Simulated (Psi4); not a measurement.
# wB97M-V/def2-SVPD run of CuH2ClO (SMILES [OH2+][Cu-][Cl])

What is the vertical singlet–triplet gap of CuH2ClO at wB97M-V/def2-SVPD? 

The calculation is run with Psi4 1.11.

4 further runs of the same task are left out: 3 that didn't finish, 1 set aside as unsound or not needed.

**1. The molecule**

CuH2ClO: 5 atoms, total charge 0, spin state singlet. SMILES: `[OH2+][Cu-][Cl]`. The coordinates come from a PBE0-D4/def2-TZVP relaxation. This is one conformer, not always the lowest.

Bond lengths: O1–Cu2 1.957 Å, Cu2–Cl3 2.072 Å, O1–H4 0.962 Å, O1–H5 0.962 Å. Angles: O1–Cu2–Cl3 179.4°, Cu2–O1–H4 115.2°, Cu2–O1–H5 115.2°, H4–O1–H5 107.1°.

**2. A single-point energy at wB97M-V/def2-SVPD**

Input file input.dat:

```
memory 1600 mb

molecule molecule1 {
  0 1
  O     -0.651300     0.716900    -0.357000
  Cu     0.713600    -0.423800     0.458100
  Cl     2.150600    -1.649200     1.309900
  H     -1.560200     0.489100    -0.137400
  H     -0.602700     0.793300    -1.315100
  units angstrom
  symmetry c1
  no_reorient
  no_com
}

set basis def2-SVPD
set reference rks
set puream true
set e_convergence 1e-09
set d_convergence 1e-08
set scf_type pk
set dft_radial_points 99
set dft_spherical_points 590

energy('wb97m-v')
```

On the command line:

```bash
$ psi4 input.dat output.dat -n 1
```

output.dat:

```text
[...]
  Running in c1 symmetry.
[...]
  Nuclear repulsion =  231.825758358598449
[...]
  Multiplicity = 1
[...]
  Nalpha       = 28
  Nbeta        = 28
[...]
    Number of basis functions: 100
[...]
   @RKS iter   1: -2174.27058149521508   -5.66265e-01   2.26158e-02 DIIS/ADIIS
[...]
   @RKS iter  15: -2176.67044309397897   -1.36424e-12   4.20621e-09 DIIS
[...]
    Orbital Energies [Eh]
    ---------------------
    Doubly Occupied:
       1A   -323.582656     2A   -101.770147     3A    -39.098829
       4A    -34.214413     5A    -34.214006     6A    -34.213161
       7A    -19.464990     8A     -9.567383     9A     -7.275854
      10A     -7.272274    11A     -7.272214    12A     -4.460361
      13A     -2.932041    14A     -2.922141    15A     -2.920769
      16A     -1.236726    17A     -0.849567    18A     -0.751014
      19A     -0.639170    20A     -0.550730    21A     -0.422767
      22A     -0.412749    23A     -0.409576    24A     -0.385332
      25A     -0.385319    26A     -0.346966    27A     -0.336761
      28A     -0.335123
[...]
  @RKS Final Energy: -2176.67044309397897
   => Energetics <=
    Nuclear Repulsion Energy =            231.8257583585984491
    One-Electron Energy =               -3489.7277069759848018
    Two-Electron Energy =                1162.8423584055728952
    DFT Exchange-Correlation Energy =     -81.8440867754324017
    Empirical Dispersion Energy =           0.0000000000000000
    VV10 Nonlocal Energy =                  0.2332338932667428
    Total Energy =                      -2176.6704430939794292
[...]
 Multipole Moments:
 ------------------------------------------------------------------------------------
     Multipole            Electronic (a.u.)      Nuclear  (a.u.)        Total (a.u.)
 ------------------------------------------------------------------------------------
 L = 1.  Multiply by 2.5417464519 to convert [e a0] to [Debye]
 Dipole X            :        -96.8023772           94.2619958           -2.5403814
 Dipole Y            :         64.5325413          -62.9448875            1.5876537
 Dipole Z            :        -60.6992210           59.0439259           -1.6552952
 Magnitude           :                                                    3.4225990
[...]
```

It took 65 s on 1 thread of Intel Xeon 6975P-C (Granite Rapids), shared host; peak memory 0.83 GiB.

**3. The triplet, same level**

Input file clcuh2o.xyz:

```xyz
5
ClCuH2O
O     -0.651300     0.716900    -0.357000
Cu     0.713600    -0.423800     0.458100
Cl     2.150600    -1.649200     1.309900
H     -1.560200     0.489100    -0.137400
H     -0.602700     0.793300    -1.315100
```

Input file run.py:

```python
import psi4

psi4.set_memory(1600000000)
psi4.set_num_threads(1)
psi4.set_output_file('clcuh2o.out', False)

with open('clcuh2o.xyz') as f:
    atoms = ''.join(f.readlines()[2:])
molecule = psi4.geometry('0 3\n' + atoms + 'symmetry c1\nno_reorient\nno_com')

options = {'reference': 'uks', 'puream': True, 'e_convergence': 1e-09, 'd_convergence': 1e-08, 'scf_type': 'pk', 'dft_radial_points': 99, 'dft_spherical_points': 590, 'maxiter': 200}
psi4.set_options(options)

E = psi4.energy("wb97m-v/def2-SVPD", molecule=molecule)
print(f'total energy {E:.8f} hartree = {E * 27.211386:.5f} eV')
for k, v in sorted(psi4.core.scalar_variables().items()):
    print(f'{k:45s} {v:18.10f}')
```

On the command line:

```bash
$ python run.py
```

clcuh2o.out:

```text
[...]
  Running in c1 symmetry.
[...]
  Nuclear repulsion =  231.825758358598449
[...]
  Multiplicity = 3
[...]
  Nalpha       = 29
  Nbeta        = 27
[...]
    Number of basis functions: 100
[...]
   @UKS iter   1: -2173.78404839698351   -7.97315e-02   2.33255e-02 DIIS/ADIIS
[...]
   @UKS iter  35: -2176.50823682175132    6.50289e-11   9.23350e-09 DIIS
[...]
   @S^2 Observed:                2.005932865E+00
[...]
    Orbital Energies [Eh]
    ---------------------
    Alpha Occupied:
       1A   -323.760835     2A   -101.854169     3A    -39.292407
       4A    -34.415576     5A    -34.412744     6A    -34.385367
       7A    -19.438388     8A     -9.652166     9A     -7.362890
      10A     -7.359077    11A     -7.355078    12A     -4.646407
      13A     -3.129796    14A     -3.124141    15A     -3.072642
      16A     -1.218938    17A     -0.938802    18A     -0.729992
      19A     -0.653546    20A     -0.606723    21A     -0.563526
      22A     -0.552492    23A     -0.545011    24A     -0.541544
      25A     -0.518383    26A     -0.463273    27A     -0.439408
      28A     -0.423429    29A     -0.187076
    Alpha Virtual:
[...]
  @UKS Final Energy: -2176.50823682175132
   => Energetics <=
    Nuclear Repulsion Energy =            231.8257583585984491
    One-Electron Energy =               -3483.9410050300666626
    Two-Electron Energy =                1157.0752562857296653
    DFT Exchange-Correlation Energy =     -81.7007771680694361
    Empirical Dispersion Energy =           0.0000000000000000
    VV10 Nonlocal Energy =                  0.2325307320568838
    Total Energy =                      -2176.5082368217513249
[...]
 Multipole Moments:
 ------------------------------------------------------------------------------------
     Multipole            Electronic (a.u.)      Nuclear  (a.u.)        Total (a.u.)
 ------------------------------------------------------------------------------------
 L = 1.  Multiply by 2.5417464519 to convert [e a0] to [Debye]
 Dipole X            :        -95.1701840           94.2619958           -0.9081882
 Dipole Y            :         63.6495261          -62.9448875            0.7046386
 Dipole Z            :        -59.6004257           59.0439259           -0.5564998
 Magnitude           :                                                    1.2771113
[...]
```

On the terminal:

```text
total energy -2176.50823682 hartree = -59225.80576 eV
CURRENT ENERGY                                  -2176.5082368218
CURRENT REFERENCE ENERGY                        -2176.5082368218
DD SOLVATION ENERGY                                 0.0000000000
DFT FUNCTIONAL TOTAL ENERGY                     -2176.5082368218
DFT TOTAL ENERGY                                -2176.5082368218
DFT VV10 ENERGY                                     0.2325307321
DFT XC ENERGY                                     -81.7007771681
GRID ELECTRONS ALPHA                               28.9999997076
GRID ELECTRONS BETA                                26.9999997453
GRID ELECTRONS TOTAL                               55.9999994529
NUCLEAR REPULSION ENERGY                          231.8257583586
ONE-ELECTRON ENERGY                             -3483.9410050301
PCM POLARIZATION ENERGY                             0.0000000000
PE ENERGY                                           0.0000000000
SCF ITERATION ENERGY                            -2176.5082368218
SCF ITERATIONS                                     35.0000000000
SCF TOTAL ENERGY                                -2176.5082368218
TWO-ELECTRON ENERGY                              1157.0752562857
XC GRID RADIAL POINTS                              99.0000000000
XC GRID SPHERICAL POINTS                          590.0000000000
XC GRID TOTAL POINTS                           280357.0000000000
```

Wall time 2.8 min (1 thread of Intel Xeon 6975P-C (Granite Rapids), shared host); peak memory 0.83 GiB.

**4. Summary of results**

Level: wB97M-V/def2-SVPD.

| quantity | value |
| --- | --- |
| singlet: total energy | -2176.67044 Eh |
| singlet: dipole moment | 8.70 D |
| singlet: HOMO energy | -9.12 eV |
| singlet: LUMO energy | -0.41 eV |
| singlet: HOMO–LUMO gap | 8.71 eV |
| triplet: total energy | -2176.50824 Eh |
| triplet: dipole moment | 3.25 D |
| triplet: HOMO energy (highest over α and β) | -5.09 eV |
| triplet: LUMO energy (lowest over α and β) | -3.73 eV |
| triplet: ⟨S²⟩ | 2.006 |
| vertical energy of the triplet above the singlet | 4.414 eV |

**Reading.** At this shape the triplet lies 4.41 eV (102 kcal/mol) above the singlet.
